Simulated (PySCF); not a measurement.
**C₅H₆NO−: runs on many settings**

Aim: see how C₅H₆NO− (`N#CCC1([O-])CC1`) answers to the choice of functional, basis, grid and SCF options, and what happens with inputs that are wrong on purpose.

The runs use PySCF 2.14.0, with density-fitted response routines of our own; the level of theory stands in each step. All values are computed, except where a source is named. Atoms are numbered from 0 throughout.

## Step 1: The starting structure

13 atoms, charge -1, multiplicity 1; geometry from: GFN2-xTB.

Bonds of the start (Å): N0–C1 1.15, C1–C2 1.41, C2–C3 1.62, C3–O4 1.28, C3–C5 1.53, C5–C6 1.52, C6–C3 1.53, C2–H7 1.09, C2–H8 1.09, C5–H9 1.08, C5–H10 1.08, C6–H11 1.08, C6–H12 1.08.

## Step 2: TDDFT and polarisability: M06-2X/def2-SVPD

The job: settings as JSON, then the geometry in Å.

```
{"job": {"kind": "uv", "xc": "M06-2X", "basis": "def2-SVPD", "nstates": 12, "ntriplets": 5, "tda": false, "scf": {"conv": 1e-15, "max_cycle": 64}}, "charge": -1, "multiplicity": 1}
N     -1.875780    -0.106399     2.047378
C     -1.612634    -0.189141     0.926674
C     -1.268490    -0.288422    -0.441013
C      0.283260    -0.046139    -0.821237
O      0.506755    -0.156108    -2.078529
C      1.219946    -0.516378     0.288549
C      0.942403     0.967726     0.110243
H     -1.832631     0.448362    -1.019817
H     -1.511416    -1.287860    -0.812954
H      0.823543    -0.995282     1.176400
H      2.206833    -0.863600     0.008915
H      1.751348     1.570808    -0.282811
H      0.362475     1.462919     0.880475
```

With the program's defaults for keys left out, this is: M06-2X/def2-SVPD.

Started as:

```console
OMP_NUM_THREADS=1 python probes_run.py task.json out
```

This one command runs all jobs of the session in turn.

Log:

```text
NotImplementedError: meta-GGA kernel
```

Wall time 45 s (1 thread of AMD EPYC 9R45, shared host).

Diagnosis: This response code has no terms for the kinetic-energy density, so it refuses meta-GGA functionals here. The remedy is to take a GGA or a hybrid, or another code.

## Step 3: Indirect couplings: PBE0/def2-TZVP in dichloromethane

Same as in step 2 but for these lines:

```diff
@@ -1,2 +1,2 @@
-{"job": {"kind": "uv", "xc": "M06-2X", "basis": "def2-SVPD", "nstates": 12, "ntriplets": 5, "tda": false, "scf": {"conv": 1e-15, "max_cycle": 64}}, "charge": -1, "multiplicity": 1}
+{"job": {"kind": "j", "xc": "PBE0", "basis": "def2-TZVP", "solvent": "dichloromethane", "grid": 1}, "charge": -1, "multiplicity": 1}
 N     -1.875780    -0.106399     2.047378
```

Level: PBE0/def2-TZVP indirect spin-spin coupling, non-relativistic, IEF-PCM dichloromethane.

Log:

```text
final grid: 51032 points
cycle   1  E = -323.7181542661  dE =  9.770e-01  |g| = 9.721e-01  |ddm| = 2.885e+00
cycle   2  E = -323.1439394946  dE =  5.742e-01  |g| = 1.911e+00  |ddm| = 2.471e+01
cycle   3  E = -323.9016699105  dE = -7.577e-01  |g| = 2.188e-01  |ddm| = 2.218e+01
cycle   4  E = -323.9115190310  dE = -9.849e-03  |g| = 8.781e-02  |ddm| = 3.960e-01
cycle   5  E = -323.9131359316  dE = -1.617e-03  |g| = 2.594e-02  |ddm| = 1.078e-01
cycle   6  E = -323.9132621038  dE = -1.262e-04  |g| = 1.136e-02  |ddm| = 4.253e-02
cycle   7  E = -323.9132869062  dE = -2.480e-05  |g| = 3.429e-03  |ddm| = 2.471e-02
cycle   8  E = -323.9132895308  dE = -2.625e-06  |g| = 4.811e-04  |ddm| = 5.613e-03
cycle   9  E = -323.9132895808  dE = -5.009e-08  |g| = 1.899e-04  |ddm| = 1.969e-03
cycle  10  E = -323.9132895889  dE = -8.047e-09  |g| = 5.052e-05  |ddm| = 3.680e-04
cycle  11  E = -323.9132895894  dE = -5.126e-10  |g| = 1.513e-05  |ddm| = 1.378e-04
converged SCF energy = -323.9132895894

Indirect spin-spin couplings (Hz)
  i      j    bonds     total        FC       PSO       DSO        SD
  0 N    1 C    1    -18.399   -12.589    -0.206    -0.008    -5.595
  0 N    2 C    2      3.674     3.266     0.433     0.067    -0.092
  0 N    3 C    3     -0.458    -0.374    -0.014     0.020    -0.089
  0 N    4 O    4     -0.249     0.020    -0.286    -0.020     0.036
  0 N    7 H    3     -1.265    -1.160    -0.341     0.201     0.035
  0 N    8 H    3     -1.259    -1.155    -0.339     0.201     0.035
  1 C    2 C    1     60.308    62.467    -2.424     0.266         -
  1 C    3 C    2     -1.734    -1.752    -0.062     0.080         -
  1 C    4 O    3     -1.790    -1.832     0.006     0.036         -
  1 C    5 C    3     -0.034    -0.061    -0.033     0.059         -
  1 C    6 C    3     -0.032    -0.059    -0.033     0.059         -
  1 C    7 H    2     -8.284    -8.104    -0.171    -0.010         -
  1 C    8 H    2     -8.254    -8.073    -0.170    -0.010         -
  1 C    9 H    4      0.260     0.170    -0.402     0.493         -
  1 C   10 H    4      0.151     0.196     0.216    -0.261         -
  1 C   11 H    4      0.151     0.196     0.216    -0.261         -
  1 C   12 H    4      0.264     0.172    -0.403     0.495         -
  2 C    3 C    1     30.682    30.625    -0.258     0.315         -
  2 C    4 O    2     -6.126    -6.964     0.838    -0.000         -
  2 C    5 C    2      6.095     6.239    -0.169     0.024         -
  2 C    6 C    2      6.114     6.260    -0.170     0.025         -
  2 C    7 H    1    130.334   128.318     1.043     0.973         -
  2 C    8 H    1    130.332   128.316     1.043     0.973         -
  2 C    9 H    3      3.339     3.315    -0.122     0.147         -
  2 C   10 H    3      1.300     1.397     0.277    -0.374         -
  2 C   11 H    3      1.303     1.400     0.277    -0.374         -
  2 C   12 H    3      3.366     3.341    -0.124     0.149         -
  3 C    4 O    1     35.451    30.098     5.483    -0.131         -
  3 C    5 C    1     17.830    18.992    -1.441     0.279         -
  3 C    6 C    1     17.784    18.945    -1.440     0.279         -
  3 C    7 H    2     -6.697    -6.851    -0.074     0.227         -
  3 C    8 H    2     -6.686    -6.840    -0.073     0.227         -
  3 C    9 H    2     -1.690    -1.725     0.121    -0.086         -
  3 C   10 H    2     -2.574    -2.598     0.124    -0.100         -
  3 C   11 H    2     -2.584    -2.608     0.125    -0.101         -
  3 C   12 H    2     -1.685    -1.720     0.120    -0.085         -
  4 O    5 C    2     -1.821    -2.336     0.484     0.031         -
  4 O    6 C    2     -1.807    -2.322     0.483     0.031         -
  4 O    7 H    3     -0.318    -0.255    -0.063    -0.000         -
  4 O    8 H    3     -0.325    -0.262    -0.062    -0.001         -
  4 O    9 H    3     -0.118    -0.274    -0.121     0.277         -
  4 O   10 H    3     -1.102    -0.941    -0.209     0.048         -
  4 O   11 H    3     -1.102    -0.941    -0.209     0.049         -
  4 O   12 H    3     -0.114    -0.271    -0.120     0.277         -
  5 C    6 C    1      6.113     5.517     0.395     0.201         -
  5 C    7 H    3      4.553     4.701     0.269    -0.417         -
  5 C    8 H    3      1.807     1.865     0.021    -0.079         -
  5 C    9 H    1    141.556   139.426     1.170     0.960         -
  5 C   10 H    1    145.391   143.329     1.153     0.909         -
  5 C   11 H    2     -2.362    -2.658     0.555    -0.260         -
  5 C   12 H    2     -3.235    -3.624     0.621    -0.233         -
  6 C    7 H    3      1.824     1.882     0.019    -0.077         -
  6 C    8 H    3      4.569     4.716     0.269    -0.417         -
  6 C    9 H    2     -3.237    -3.626     0.622    -0.233         -
  6 C   10 H    2     -2.370    -2.666     0.554    -0.259         -
  6 C   11 H    1    145.403   143.341     1.153     0.909         -
  6 C   12 H    1    141.551   139.420     1.171     0.960         -
  7 H    8 H    2    -16.079   -16.050     1.961    -1.990         -
  7 H    9 H    4     -0.196     0.139     1.254    -1.588         -
  7 H   10 H    4      1.012     1.403     1.504    -1.896         -
  7 H   11 H    4     -0.383    -0.172     0.857    -1.068         -
  7 H   12 H    4     -0.381    -0.401    -0.038     0.058         -
  8 H    9 H    4     -0.379    -0.397    -0.031     0.048         -
  8 H   10 H    4     -0.386    -0.173     0.860    -1.073         -
  8 H   11 H    4      1.022     1.413     1.504    -1.896         -
  8 H   12 H    4     -0.181     0.153     1.254    -1.588         -
  9 H   10 H    2     -5.169    -5.099     2.565    -2.634         -
  9 H   11 H    3      4.409     4.824     2.083    -2.498         -
  9 H   12 H    3      9.794     9.638     0.139     0.018         -
 10 H   11 H    3      9.087     8.950     0.257    -0.120         -
 10 H   12 H    3      4.437     4.852     2.084    -2.499         -
 11 H   12 H    2     -5.171    -5.102     2.565    -2.634         -
```

Run time: 19 s. Hardware: 1 thread of AMD EPYC 9R45, shared host; peak memory 1.1 GiB.

This basis has no tight s functions, so the Fermi-contact terms are rough.

A choice of the couplings up to four bonds, sorted by the number of bonds, with means over like pairs; isotopes 13C, 1H, 15N, 17O:

| pair | bonds | J (Hz) | Fermi contact (Hz) | dihedral (°) |
| --- | --- | --- | --- | --- |
| C5–H10 | 1 | 145.4 | 143.3 | – |
| C5–H9 | 1 | 141.6 | 139.4 | – |
| C2–H7 | 1 | 130.3 | 128.3 | – |
| C1–C2 | 1 | 60.3 | 62.5 | – |
| C3–O4 | 1 | 35.5 | 30.1 | – |
| C2–C3 | 1 | 30.7 | 30.6 | – |
| N0–C1 | 1 | -18.4 | -12.6 | – |
| C3–C5 | 1 | 17.8 | 19.0 | – |
| C5–C6 | 1 | 6.1 | 5.5 | – |
| H7–H8 | 2 | -16.1 | -16.1 | – |
| C1–H7 | 2 | -8.3 | -8.1 | – |
| C3–H7 | 2 | -6.7 | -6.8 | – |
| C2–O4 | 2 | -6.1 | -7.0 | – |
| C2–C5 | 2 | 6.1 | 6.2 | – |
| H9–H10 | 2 | -5.2 | -5.1 | – |
| N0–C2 | 2 | 3.7 | 3.3 | – |
| C5–H12 | 2 | -3.2 | -3.6 | – |
| C3–H10 | 2 | -2.6 | -2.6 | – |
| H9–H12 | 3 | 9.8 | 9.6 | 0 |
| H10–H11 | 3 | 9.1 | 8.9 | 0 |
| C5–H7 | 3 | 4.6 | 4.7 | 155 |
| H9–H11 | 3 | 4.4 | 4.8 | 140 |
| C2–H9 | 3 | 3.4 | 3.3 | 3 |
| C5–H8 | 3 | 1.8 | 1.9 | -90 |
| C1–O4 | 3 | -1.8 | -1.8 | 180 |
| C2–H10 | 3 | 1.3 | 1.4 | 150 |
| N0–H7 | 3 | -1.3 | -1.2 | – |
| H7–H10 | 4 | 1.0 | 1.4 | – |

Where two rows join the same classes of atoms, they are different kinds of pair (such as cis and trans), each a mean over its own pairs alone.

The spin-dipole term was solved for some atoms only; pairs without it lack that part.

The response was solved for the nuclei of C, H, N alone, so couplings that need other nuclei can be missing.

Quadrupole couplings from the field gradients of the same density:

| atom | isotope | eQq/h (MHz) | η |
| --- | --- | --- | --- |
| O4 | 17O | -9.065 | 0.07 |
| N0 | 14N | -3.911 | 0.03 |

## Step 4: Nuclear shieldings: wB97X-D/pcSseg-1

Same as in step 3 but for these lines:

```diff
@@ -1,2 +1,2 @@
-{"job": {"kind": "j", "xc": "PBE0", "basis": "def2-TZVP", "solvent": "dichloromethane", "grid": 1}, "charge": -1, "multiplicity": 1}
+{"job": {"kind": "nmr", "xc": "wB97X-D", "basis": "pcSseg-1", "pop": false}, "charge": -1, "multiplicity": 1}
 N     -1.875780    -0.106399     2.047378
```

Method: GIAO wB97X-D/pcSseg-1 NMR shielding, non-relativistic, gas phase.

Log:

```text
coarse grid: 11304 points
cycle   1  E = -323.6495705850  dE =  1.287e+00  |g| = 1.044e+00  |ddm| = 3.298e+00
cycle   2  E = -323.3752641618  dE =  2.743e-01  |g| = 1.617e+00  |ddm| = 4.100e+00
cycle   3  E = -323.8721088481  dE = -4.968e-01  |g| = 1.148e-01  |ddm| = 2.793e+00
cycle   4  E = -323.8748185232  dE = -2.710e-03  |g| = 4.819e-02  |ddm| = 1.591e-01
cycle   5  E = -323.8753962059  dE = -5.777e-04  |g| = 8.020e-03  |ddm| = 5.286e-02
cycle   6  E = -323.8754146254  dE = -1.842e-05  |g| = 2.986e-03  |ddm| = 1.407e-02
cycle   7  E = -323.8754173187  dE = -2.693e-06  |g| = 1.071e-03  |ddm| = 4.699e-03
final grid: 110472 points
cycle   8  E = -323.9294607639  dE = -1.697e-04  |g| = 5.284e-03  |ddm| = 4.300e-02
cycle   9  E = -323.9294622742  dE = -1.510e-06  |g| = 5.437e-03  |ddm| = 1.038e-02
cycle  10  E = -323.9294680723  dE = -5.798e-06  |g| = 1.289e-03  |ddm| = 5.596e-03
cycle  11  E = -323.9294683912  dE = -3.189e-07  |g| = 5.540e-04  |ddm| = 1.648e-03
cycle  12  E = -323.9294684726  dE = -8.145e-08  |g| = 1.994e-04  |ddm| = 9.136e-04
cycle  13  E = -323.9294684820  dE = -9.320e-09  |g| = 6.184e-05  |ddm| = 4.419e-04
cycle  14  E = -323.9294684836  dE = -1.674e-09  |g| = 1.636e-05  |ddm| = 2.424e-04
cycle  15  E = -323.9294684838  dE = -1.858e-10  |g| = 7.290e-06  |ddm| = 9.750e-05
converged SCF energy = -323.9294684838

GIAO shielding tensors (ppm)
atom      isotropic    diamagn.    paramagn.     s11        s22        s33       span
  0 N      -11.409     344.100    -355.508   -165.329   -150.220    281.323    446.653
  1 C       53.216     260.561    -207.345    -64.818    -61.639    286.105    350.923
  2 C      153.346     251.705     -98.359    126.484    151.049    182.504     56.021
  3 C      117.654     233.205    -115.551     81.614     90.778    180.570     98.956
  4 O      222.155     398.813    -176.658     80.274    247.915    338.277    258.003
  5 C      173.114     254.797     -81.684    148.152    170.166    201.023     52.872
  6 C      173.097     254.813     -81.716    148.160    170.136    200.995     52.834
  7 H       29.728      29.946      -0.218     26.843     28.906     33.435      6.592
  8 H       29.727      29.943      -0.216     26.830     28.910     33.441      6.611
  9 H       31.416      33.959      -2.543     25.160     31.007     38.080     12.920
 10 H       32.061      32.391      -0.330     26.718     30.148     39.317     12.598
 11 H       32.062      32.394      -0.332     26.721     30.152     39.314     12.593
 12 H       31.421      33.964      -2.543     25.159     31.020     38.083     12.924
```

Wall time 10 s (1 thread of AMD EPYC 9R45, shared host).

Shifts follow as δ = σ(reference) − σ, with reference shieldings (ppm) from runs at the same level and on the same kind of geometry: 1H TMS 31.83, 13C TMS 187.1, 15N NH3 266.0, 17O H2O 334.7. The references are single molecules in the gas phase, so shifts against H2O, NH3, PH3, H3PO4 or CFCl3 are not on the usual liquid scales and can be off by tens of ppm. Atoms listed in one row are averaged.

| atoms | environment | σ (ppm) | δ (ppm) |
| --- | --- | --- | --- |
| C1 | nitrile carbon | 53.2 | 133.9 |
| C3 | three-membered-ring carbon | 117.7 | 69.4 |
| C2 | sp3 CH2 α to a nitrile | 153.3 | 33.7 |
| C5, C6 | three-membered-ring carbon | 173.1 | 14.0 |
| H7, H8 | hydrogen on an sp3 CH2 α to a nitrile | 29.73 | 2.10 |
| H9, H12 | hydrogen on a three-membered-ring carbon | 31.42 | 0.41 |
| H10, H11 | hydrogen on a three-membered-ring carbon | 32.06 | -0.23 |
| N0 | nitrile nitrogen | -11.4 | 277.4 |
| O4 | oxygen bonded to C | 222.2 | 112.5 |

Ring of atoms C3, C5, C6: NICS(0) -34.7, NICS(1) -6.6, NICS(1)zz -17.6 ppm (means of both faces; NICS(1) differs between them: -8.7 and -4.6). The ring holds saturated atoms, so no π current runs round it: these values come from its σ bonds, any local π bonds and neighbouring rings, and say nothing of aromaticity.

The two faces differ (NICS(1)zz -21.4 and -13.8 ppm, in the same order).

In rings of three or four atoms NICS is ruled by the nearby σ bonds, so it says little on aromaticity.

(Continued in part 2 of 2.)
